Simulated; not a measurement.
# Pd3PtSe8: a trial structure relaxed, part 3 of 3

Aim: relax a trial structure of Pd3PtSe8 and see where it ends, then test the end with a random kick.

DFT PBE, scalar-relativistic, plane waves, PAW. Earlier steps stand in the parts before.

**7. The kicked end on a coarse mesh**

The end of the kicked run is made exact in the group found at a tolerance of 0.05 Å and reduced to its primitive cell.

File input.yaml:

```yaml
crystal:
  lattice:
    - [5.558840729, 0.0, 0.0]
    - [-0.0064443088, 5.8681661621, 0.0]
    - [-0.2052055197, -0.2161116161, 9.8316254044]
  atoms:
    - { symbol: Pd, position: [0.0045934959, 0.016152223, 0.9994619114] }
    - { symbol: Pd, position: [0.4952307211, 0.983853864, 0.5005356918] }
    - { symbol: Pd, position: [0.5049625635, 0.5162391776, 0.9995069507] }
    - { symbol: Pt, position: [0.9951891393, 0.4837142029, 0.5005071045] }
    - { symbol: Se, position: [0.8986229534, 0.105692169, 0.5845763675] }
    - { symbol: Se, position: [0.6079273223, 0.902168944, 0.0837551008] }
    - { symbol: Se, position: [0.3904139794, 0.36351971, 0.4166531849] }
    - { symbol: Se, position: [0.1019326706, 0.6302481597, 0.9153118315] }
    - { symbol: Se, position: [0.0918770653, 0.8619279037, 0.4162606315] }
    - { symbol: Se, position: [0.4015734435, 0.1301902746, 0.9153452333] }
    - { symbol: Se, position: [0.5999680975, 0.6042063444, 0.5844037163] }
    - { symbol: Se, position: [0.9077085482, 0.4020870271, 0.0836822756] }
basis:
  ecutwfc: 420
kpoints:
  mp_grid: { grid: [4, 4, 2] }
hamiltonian:
  xc: pbe
scf:
  occupations: { method: gaussian, width: 0.1 }
  lower_state_search: "off"
output:
  forces: true
  stress: true
  eigenvalues: true
```

The run is started by

```console
$ dft run input.yaml --threads 4 --pin off --max-ram 8192MiB --backend cpu --events-out ev --progress --plain --runs-dir out
```

The program printed, cut to the lines that bear on the results:

```text
Warning: RAYON_NUM_THREADS=4 ignored (pool sized by the plan → 4); use --threads N
[...]
Pseudopotentials: kind: paw
Pseudopotential: Pd, paw, valence charge 18, recommended cutoff 420 eV (normal), Pd.paw
Pseudopotential: Pt, paw, valence charge 18, recommended cutoff 420 eV (normal), Pt.paw
Pseudopotential: Se, paw, valence charge 16, recommended cutoff 420 eV (normal), Se.paw
Functional definition: PBE
[...]
Crystal: 12 atoms, lattice volume = 320.710 Å³
[...]
  atom   5  Se    -0.07876781     0.04979367    -0.18181795
  atom   6  Se     0.08652370     0.00430194    -0.19612180
  atom   7  Se    -0.18021720    -0.00042026     0.18602143
  atom   8  Se     0.08155428    -0.01231509     0.20630273
[...]
--- Stress (GPa, compression-positive) ---
        1.128865       0.047247       0.102886
        0.047247       0.187059       0.057578
        0.102886       0.057578      -0.733841
  P = ⅓ Tr σ = 0.1940 GPa (1.940 kbar)
--- Band table (eV; the first three rows and the last of 20) ---
[...]
```

Run time: 8.6 s. Hardware: 4 threads of Intel Xeon 6975P-C (Granite Rapids), shared host; peak memory 1.3 GiB.

The probe gives pressure 0.2 GPa, largest force 0.26 eV/Å, gap on this mesh 1.16 eV. The coarse relaxation is skipped.

**8. Relaxation on the finer mesh (after the kick)**

Edit input.yaml of step 7 so:

```diff
@@ -21,3 +21,3 @@
 kpoints:
-  mp_grid: { grid: [4, 4, 2] }
+  mp_grid: { grid: [6, 6, 4] }
 hamiltonian:
@@ -25,4 +25,3 @@
 scf:
-  occupations: { method: gaussian, width: 0.1 }
-  lower_state_search: "off"
+  occupations: { method: gaussian, width: 0.02 }
 output:
@@ -31 +30,6 @@
   eigenvalues: true
+relax:
+  adjacent_minimum: "off"
+  f_tol: 0.01
+  max_steps: 80
+  cell: { stress_tol: 0.05 }
```

The run is started by

```console
$ dft run input.yaml --threads 4 --pin off --max-ram 8192MiB --backend cpu --events-out ev --progress --plain --runs-dir out
```

The program printed:

```text
Warning: RAYON_NUM_THREADS=4 ignored (pool sized by the plan → 4); use --threads N
Engine: dft, x86_64-unknown-linux-gnu
Pseudopotentials: kind: paw
Pseudopotential: Pd, paw, valence charge 18, recommended cutoff 420 eV (normal), Pd.paw
Pseudopotential: Pt, paw, valence charge 18, recommended cutoff 420 eV (normal), Pt.paw
Pseudopotential: Se, paw, valence charge 16, recommended cutoff 420 eV (normal), Se.paw
Functional definition: PBE
  parameter kappa = 0.804
  parameter beta = 0.06672455060314922
  exchange = pbe_x(kappa = kappa, mu = beta*pi^2/3)
  correlation = pbe_c(beta = beta)
Crystal: 12 atoms, lattice volume = 320.710 Å³
Basis set: ecut = 420 eV, 6271 PW (Γ), exchange–correlation on 80×80×144 points (8 copies of the dense FFT grid, shifted against one another)
Bands: 120, of which v1, the nominal top of the filled ones, is band 100 counted from 1 (99 counted from 0)
Symmetry: 1 space group operations
Space group: P1 (ITA 1), of the structure as read, at distance tolerance 6.8e-5 Å
k-points: 76 of 144 (time reversal used)
Non-local potential: Pd, projectors of the file, l = 0: 2, l = 1: 2, l = 2: 2, l = 3: 1
Non-local potential: Pt, projectors of the file, l = 0: 3, l = 1: 2, l = 2: 2, l = 3: 1
Non-local potential: Se, projectors of the file, l = 0: 2, l = 1: 2, l = 2: 3, l = 3: 1
PAW form: soft (Blöchl's): semilocal exchange-correlation on the pseudo side does not see the compensation charge
PAW one-centre angular grid: Pd, 590 points (default); XC on 64 Gauss nodes
PAW one-centre angular grid: Pt, 590 points (default); XC on 64 Gauss nodes
PAW one-centre angular grid: Se, 590 points (default); XC on 64 Gauss nodes
Initial density: superposition of atomic densities (neutral atoms: chi_scale 0, normalization atom), corrected by the library's trained network
Initial wavefunctions: pseudopotential atomic-orbital guess
Functional: x = pbe(κ = 0.804, μ = 0.2195149727645171), c = pbe(β = 0.06672455060314922)
SCF iter   1: F=—  HF=-77197.548966 eV  |F-HF|=—  |Δ(HF+E_count)|=         —  Δρ=3.58e-3  dr2=3.16e-2  ethr=1.77e-3  ⟨swp⟩=5.9  Hψ=32892  notcnv=0  defer=64
preconditioner: auto → Resta (q_TF=auto, 2.522 Å⁻¹)  ε∞=5.5  [insulator: Δε(μ)=1.141 eV  Ē_g=9.144 eV  σ=0.020 eV  W_gap=1.00  n_scr=92 (ndim 8)  ℏωp=19.5 eV  f_vac=0.223  D(μ)=0.00/eV (n_scr^D=0)  ε∞_Penn≈5.5]
SCF iter   2: F=—  HF=-77197.549372 eV  |F-HF|=—  |Δ(HF+E_count)|=   4.06e-4  Δρ=1.87e-3  dr2=7.95e-3  ethr=1.58e-5  ⟨swp⟩=2.0  Hψ=18164  notcnv=0  defer=912
SCF iter   3: F=—  HF=-77197.548968 eV  |F-HF|=—  |Δ(HF+E_count)|=   4.04e-4  Δρ=9.72e-4  dr2=1.97e-3  ethr=3.97e-6  ⟨swp⟩=2.0  Hψ=15809  notcnv=0  defer=912
SCF iter   4: F=—  HF=-77197.549225 eV  |F-HF|=—  |Δ(HF+E_count)|=   2.57e-4  Δρ=3.52e-4  dr2=3.15e-4  ethr=9.87e-7  ⟨swp⟩=2.0  Hψ=10571  notcnv=0  defer=912
SCF iter   5: F=—  HF=-77197.549325 eV  |F-HF|=—  |Δ(HF+E_count)|=   1.00e-4  Δρ=1.53e-4  dr2=1.04e-4  ethr=1.57e-7  ⟨swp⟩=2.0  Hψ=11269  notcnv=0  defer=912
SCF iter   6: F=—  HF=-77197.549330 eV  |F-HF|=—  |Δ(HF+E_count)|=   4.51e-6  Δρ=3.78e-5  dr2=6.58e-6  ethr=5.20e-8  ⟨swp⟩=2.0  Hψ=10776  notcnv=0  defer=912
SCF iter   7: F=—  HF=-77197.549322 eV  |F-HF|=—  |Δ(HF+E_count)|=   7.71e-6  Δρ=2.11e-5  dr2=2.16e-6  ethr=3.29e-9  ⟨swp⟩=2.0  Hψ=11541  notcnv=0  defer=912
SCF iter   8: F=—  HF=-77197.549322 eV  |F-HF|=—  |Δ(HF+E_count)|=   3.02e-7  Δρ=6.45e-6  dr2=1.92e-7  ethr=1.08e-9  ⟨swp⟩=2.0  Hψ=15502  notcnv=0  defer=912
SCF iter   9: F=-77197.549323 eV  HF=-77197.549323 eV  |F-HF|=7.39e-9  |Δ(HF+E_count)|=   2.59e-7  Δρ=2.97e-6  dr2=4.41e-8  ethr=5.00e-11  ⟨swp⟩=9.4  Hψ=40408  notcnv=0
SCF 1 converged in 9 iterations: F = -77197.549323 eV  dr2 = 4.41e-8
relax step   1: F+E_penalty+E_count = -77197.54932272 eV  Δ(F+E_penalty+E_count) = +0.000e0 eV  max|allowed force component| = 2.015e-1 eV/Å  Δτ_max = 0.0000 Å  P = +0.191 GPa  Ω = 320.710 Å³  (9 SCF iters, dr2 threshold 1.00e-7 eV, accepted)
[... from here on, the SCF cycles and remarks between the steps are left out ...]
relax step   2: F+E_penalty+E_count = -77197.66536383 eV  Δ(F+E_penalty+E_count) = -1.160e-1 eV  max|allowed force component| = 1.232e-1 eV/Å  Δτ_max = 0.0766 Å  P = -0.396 GPa  Ω = 330.466 Å³  energy of the carried Pulay correction = -1.486e-3 eV  (9 SCF iters, dr2 threshold 1.20e-6 eV, accepted)
relax step   3: F+E_penalty+E_count = -77197.67831062 eV  Δ(F+E_penalty+E_count) = -1.295e-2 eV  max|allowed force component| = 2.962e-2 eV/Å  Δτ_max = 0.0354 Å  P = -0.070 GPa  Ω = 329.727 Å³  energy of the carried Pulay correction = -1.375e-3 eV  (8 SCF iters, dr2 threshold 9.49e-7 eV, accepted)
relax step   4: F+E_penalty+E_count = -77197.68210521 eV  Δ(F+E_penalty+E_count) = -3.795e-3 eV  max|allowed force component| = 4.131e-2 eV/Å  Δτ_max = 0.0170 Å  P = +0.049 GPa  Ω = 326.527 Å³  energy of the carried Pulay correction = -8.912e-4 eV  (8 SCF iters, dr2 threshold 7.08e-8 eV, accepted)
relax step   5: F+E_penalty+E_count = -77197.68860743 eV  Δ(F+E_penalty+E_count) = -6.502e-3 eV  max|allowed force component| = 3.509e-2 eV/Å  Δτ_max = 0.0236 Å  P = +0.042 GPa  Ω = 321.531 Å³  energy of the carried Pulay correction = -1.269e-4 eV  (8 SCF iters, dr2 threshold 1.54e-7 eV, accepted)
relax step   6: F+E_penalty+E_count = -77197.69958006 eV  Δ(F+E_penalty+E_count) = -1.097e-2 eV  max|allowed force component| = 5.318e-2 eV/Å  Δτ_max = 0.0611 Å  P = +0.158 GPa  Ω = 305.938 Å³  energy of the carried Pulay correction = +2.337e-3 eV  (10 SCF iters, dr2 threshold 1.20e-7 eV, accepted)
relax step   7: F+E_penalty+E_count = -77197.70204705 eV  Δ(F+E_penalty+E_count) = -2.467e-3 eV  max|allowed force component| = 5.767e-3 eV/Å  Δτ_max = 0.0251 Å  P = +0.018 GPa  Ω = 306.389 Å³  energy of the carried Pulay correction = +2.264e-3 eV  (9 SCF iters, dr2 threshold 1.77e-7 eV, accepted)
relax step   8: F+E_penalty+E_count = -77197.70254041 eV  Δ(F+E_penalty+E_count) = -4.934e-4 eV  max|allowed force component| = 1.146e-2 eV/Å  Δτ_max = 0.0234 Å  P = -0.031 GPa  Ω = 305.805 Å³  energy of the carried Pulay correction = +2.359e-3 eV  (13 SCF iters, accepted)
relax step   9: F+E_penalty+E_count = -77197.70249791 eV  Δ(F+E_penalty+E_count) = +4.249e-5 eV  max|allowed force component| = 2.169e-2 eV/Å  Δτ_max = 0.0175 Å  P = -0.054 GPa  Ω = 306.052 Å³  energy of the carried Pulay correction = +2.319e-3 eV  (10 SCF iters, dr2 threshold 8.21e-9 eV, rejected (line search))
relax step  10: F+E_penalty+E_count = -77197.70264948 eV  Δ(F+E_penalty+E_count) = -1.091e-4 eV  max|allowed force component| = 5.065e-3 eV/Å  Δτ_max = 0.0061 Å  P = -0.015 GPa  Ω = 306.116 Å³  energy of the carried Pulay correction = +2.309e-3 eV  (12 SCF iters, accepted)
relax step  11: F+E_penalty+E_count = -77197.70257198 eV  Δ(F+E_penalty+E_count) = +7.750e-5 eV  max|allowed force component| = 2.820e-2 eV/Å  Δτ_max = 0.0258 Å  P = +0.031 GPa  Ω = 305.878 Å³  energy of the carried Pulay correction = +2.347e-3 eV  (13 SCF iters, rejected (line search))
relax step  12: F+E_penalty+E_count = -77197.70276135 eV  Δ(F+E_penalty+E_count) = -1.119e-4 eV  max|allowed force component| = 8.253e-3 eV/Å  Δτ_max = 0.0118 Å  P = +0.007 GPa  Ω = 306.013 Å³  energy of the carried Pulay correction = +2.325e-3 eV  (13 SCF iters, accepted)
relax step  13: F+E_penalty+E_count = -77197.70228031 eV  Δ(F+E_penalty+E_count) = +4.810e-4 eV  max|allowed force component| = 3.428e-2 eV/Å  Δτ_max = 0.0264 Å  P = +0.006 GPa  Ω = 305.698 Å³  energy of the carried Pulay correction = +2.376e-3 eV  (13 SCF iters, rejected (line search))
relax step  14: F+E_penalty+E_count = -77197.70277801 eV  Δ(F+E_penalty+E_count) = -1.666e-5 eV  max|allowed force component| = 1.070e-2 eV/Å  Δτ_max = 0.0129 Å  P = -0.003 GPa  Ω = 305.854 Å³  energy of the carried Pulay correction = +2.351e-3 eV  (13 SCF iters, rejected (line search))
relax step  15: F+E_penalty+E_count = -77197.70276468 eV  Δ(F+E_penalty+E_count) = -3.332e-6 eV  max|allowed force component| = 8.915e-3 eV/Å  Δτ_max = 0.0063 Å  P = -0.001 GPa  Ω = 306.123 Å³  energy of the carried Pulay correction = +2.308e-3 eV  (11 SCF iters, accepted)
relax step  16: F+E_penalty+E_count = -77197.70137667 eV  Δ(F+E_penalty+E_count) = +1.388e-3 eV  max|allowed force component| = 8.914e-3 eV/Å  Δτ_max = 0.0000 Å  P = -0.001 GPa  Ω = 306.123 Å³  stress off target by 6.35e-3 GPa  SCF on the basis re-selected at this cell (its energy is not comparable with the rows above)  (9 SCF iters)
basis re-selected at this cell: Δ(F+E_penalty+E_count) = +1.388e-3 eV, ΔP = -0.001 GPa vs the last step (what re-selecting the basis moved, of the pressure what is left beyond the Pulay correction that the steps carried, after the strain that the cell walked since its last selection, with what the two solves' SCF thresholds leave and, on support functions, any second-order correction that the steps lacked; it is no measure of the basis error at this ecutwfc). The dense FFT grid was sized anew with the basis: this SCF ran on 40×40×60 points, the steps before it on 40×40×72, so part of this shift can come from that change (see relax.cell in the input reference). This SCF's stress stands 6.35e-3 GPa from its target on what of the cell is left free (relax.cell.stress_tol is 5.00e-2 GPa) and its largest allowed force component is 8.91e-3 eV/Å (relax.f_tol is 1.00e-2 eV/Å): within both
SCF converged after 9 iterations
Free energy (F): -77197.701377 eV
Harris-Foulkes:  -77197.701377 eV  (|F-HF|=1.46e-11)
Internal energy: -77197.701377 eV  (E = F + TS)
E sigma→0 (E₀):  -77197.701377 eV
Fermi energy:    8.793416 eV
--- Per-component energies (eV) ---
  E_band       = -4499.637207
  E_kinetic    = 3119.581480
  E_local      = -32793.423636  (includes V_loc(G=0)·N_el)
  E_nonlocal   = -3903.947578
  E_hartree    = 15167.743610
  E_xc         = -1596.369050
  E_vxc        = -1716.105937  (∫ρ·V_xc dr)
  E_paw        = -36003.774123  (= ΣΔE_a)
  E_vpaw       = 458.776140  (= ΣTr[D̂ρ^β])
  E_aug_tail   = -0.003880  (compensation charges beyond the density's cutoff)
  E_ewald      = -21187.508199
  E_smearing   = -0.000000  (= −TS)
  E_closure    = 0.000000  (closes the sum)
  Σ components = -77197.701377   (vs F -77197.701377, Δ=0.00e0)
--- Forces (eV/Å), atoms counted from 1 ---
  atom   1  Pd    -0.00441839     0.00504542    -0.00314083
  atom   2  Pd     0.00147594     0.00891437    -0.00195071
  atom   3  Pd    -0.00291232    -0.00398435    -0.00185772
  atom   4  Pt    -0.00795503     0.00143437    -0.00383703
  atom   5  Se     0.00426696    -0.00571944     0.00304547
  atom   6  Se     0.00324277    -0.00471247     0.00160985
  atom   7  Se    -0.00189415     0.00172629    -0.00033626
  atom   8  Se     0.00142916     0.00302054     0.00123959
  atom   9  Se     0.00659581    -0.00607010     0.00179658
  atom  10  Se     0.00143153    -0.00460129    -0.00123092
  atom  11  Se    -0.00250012     0.00051375     0.00100598
  atom  12  Se     0.00123784     0.00443291     0.00365599
  max |Σ_I F_I| component: 3.56e-8 eV/Å
--- Stress (GPa, compression-positive) ---
        0.001108       0.002769      -0.000536
        0.002769      -0.001552       0.003036
       -0.000536       0.003036      -0.003529
  P = ⅓ Tr σ = -0.0013 GPa (-0.013 kbar)
--- Band table (eV; the first three rows and the last of 76) ---
  k-point 0: bands = ["-89.4723", "-75.7766", "-75.7687", "-75.7647", "-44.0210", "-43.9611", "-43.1776", "-41.7908", "-41.7818", "-41.7780", "-41.7441", "-41.7370", "-41.7328", "-41.0268", "-41.0151", "-41.0116", "-39.8926", "-39.8840", "-39.8442", "-39.8357", "-39.8326", "-39.8272", "-39.8233", "-39.8183", "-39.7851", "-39.7835", "-39.7750", "-39.7749", "-39.7679", "-39.7590", "-39.7310", "-39.7211", "-39.7199", "-39.7126", "-39.7097", "-39.7022", "-39.6774", "-39.6703", "-39.6678", "-39.6646", "-39.6630", "-39.6619", "-39.6605", "-39.6579", "-39.6570", "-39.6544", "-39.6508", "-39.6501", "-39.5557", "-39.5494", "-39.5487", "-39.5465", "-39.5446", "-39.5403", "-39.5397", "-39.5355", "-6.6171", "-6.3974", "-5.6714", "-5.5542", "-3.7228", "-3.4872", "-3.3534", "-3.1612", "2.2535", "2.5667", "3.1155", "3.3348", "3.5710", "3.7384", "3.8459", "3.8513", "4.1069", "4.2475", "4.3749", "4.4444", "4.9191", "5.0967", "5.2983", "5.4759", "5.5724", "5.7422", "5.7704", "5.8225", "5.8633", "5.9454", "6.1694", "6.2302", "6.2735", "6.2937", "6.2999", "6.3644", "6.7417", "6.9685", "7.1325", "7.1559", "7.5016", "7.6346", "7.7073", "8.4053", "9.9092", "9.9567", "10.0978", "10.1889", "10.2199", "10.4080", "11.0174", "11.6262", "12.5060", "12.8686", "13.1504", "13.3413", "13.8441", "14.1849", "14.3556", "15.5795", "15.9102", "16.4213", "16.5268", "16.5899"]
[... 3 lines left out ...]
--- Relaxed structure (15 steps of the walk, 11 accepted, 1 SCFs on fresh bases) ---
  F+E_penalty+E_count = -77197.70137667 eV   max|allowed force component| = 8.914e-3 eV/Å   (the final SCF, on the basis selected at the relaxed cell)
  cell:  # Å, volume = 306.1229 Å³
    - [5.7649050786662706, 0.000771968294300621, 0.08191174722728307]
    - [-0.005868272162684009, 5.924116654469279, 0.08876033380221846]
    - [-0.06796948814792947, -0.06933100984916377, 8.961543088795171]
  atoms:
    - { symbol: Pd, position: [9.505963131126345e-5, 0.000534323819513214, 1.0000308567715674] }
    - { symbol: Pd, position: [0.49988605361048344, 0.9991642551967458, 0.5000269083265201] }
    - { symbol: Pd, position: [0.5000589757473712, 0.5007988140870231, 1.0000268813555773] }
    - { symbol: Pt, position: [1.000147179456506, 0.4993598281675393, 0.5000288956969474] }
    - { symbol: Se, position: [0.8882485906875036, 0.12017507715073707, 0.5830626387012701] }
    - { symbol: Se, position: [0.6102458803082824, 0.8801705456538192, 0.08249992978658381] }
    - { symbol: Se, position: [0.38731828357511794, 0.38009636514771095, 0.4176704612516373] }
    - { symbol: Se, position: [0.1119809010561723, 0.6212198791242063, 0.9174981708639919] }
    - { symbol: Se, position: [0.11138163021538876, 0.878713599793613, 0.41691197003224967] }
    - { symbol: Se, position: [0.38969398895167756, 0.12151761700340184, 0.9174682623796907] }
    - { symbol: Se, position: [0.6128915225239147, 0.6183764537891153, 0.582373573622826] }
    - { symbol: Se, position: [0.8880519342362702, 0.3798732410665734, 0.08240145101113658] }
```

It took 13 min on 4 threads of Intel Xeon 6975P-C (Granite Rapids), shared host; peak memory 2.6 GiB.

The steps of the relaxation:

| step | energy from step 1 (eV/cell) | largest force component (eV/Å) | pressure (GPa) | volume (Å³) |
| --- | --- | --- | --- | --- |
| 1 | 0.0000 | 0.2015 | 0.19 | 320.71 |
| 2 | -0.1160 | 0.1232 | -0.40 | 330.47 |
| 3 | -0.1290 | 0.0296 | -0.07 | 329.73 |
| 4 | -0.1328 | 0.0413 | 0.05 | 326.53 |
| 5 | -0.1393 | 0.0351 | 0.04 | 321.53 |
| 6 | -0.1503 | 0.0532 | 0.16 | 305.94 |
| 7 | -0.1527 | 0.0058 | 0.02 | 306.39 |
| 8 | -0.1532 | 0.0115 | -0.03 | 305.81 |
| 9 | -0.1532 | 0.0217 | -0.05 | 306.05 |
| 10 | -0.1533 | 0.0051 | -0.02 | 306.12 |
| 11 | -0.1532 | 0.0282 | 0.03 | 305.88 |
| 12 | -0.1534 | 0.0083 | 0.01 | 306.01 |
| 13 | -0.1530 | 0.0343 | 0.01 | 305.70 |
| 14 | -0.1535 | 0.0107 | 0.00 | 305.85 |
| 15 | -0.1534 | 0.0089 | 0.00 | 306.12 |
| 16 | -0.1521 | 0.0089 | 0.00 | 306.12 |

Step 1 is the start. Step 16 repeats the geometry before it on a plane-wave basis chosen anew for that cell, so its energy need not be comparable with the rows above. Steps 9, 11, 13, 14 were tried and not accepted.

|  | before | after | change |
| --- | --- | --- | --- |
| a (Å) | 5.559 | 5.765 | +3.7 % |
| b (Å) | 5.868 | 5.925 | +1.0 % |
| c (Å) | 9.836 | 8.962 | -8.9 % |
| α (°) | 91.26 | 89.58 | -1.8 % |
| β (°) | 91.20 | 89.62 | -1.7 % |
| γ (°) | 90.06 | 90.04 | 0.0 % |
| volume (Å³/atom) | 26.73 | 25.51 | -4.5 % |
| shortest distance (Å) | 2.423 | 2.416 | -0.3 % |
| space group (0.01 Å) | P1 | P1 | same |

**9. Summary of results**

What follows sums up all 3 parts.

```
                                    quantity                                                                      value
symmetry at the first end (tolerance 0.02 Å)                                                    space group P-1 (No. 2)
                           conventional cell  a = 5.765 Å, b = 5.924 Å, c = 8.959 Å, α = 90.36°, β = 90.36°, γ = 90.02°
                                      volume                                                              25.50 Å³/atom
                    energy over the elements                                                              -0.29 eV/atom
                             gap on the mesh                                                                    0.78 eV
```

**Reading.** The space group P-1 (No. 2) is kept, at nearly the size of the first guess. It lies below the elements, which doesn't yet make it stable: competing phases were not computed in this session. It survived the kick, though modes of other wave vectors, which need another repeat, weren't probed. Spin-orbit coupling is left out, which matters for the bands of Pt. Where a structure here is layered, its layers are held mostly by dispersion, which this level lacks, so their spacing and the stiffness across them are unreliable there.
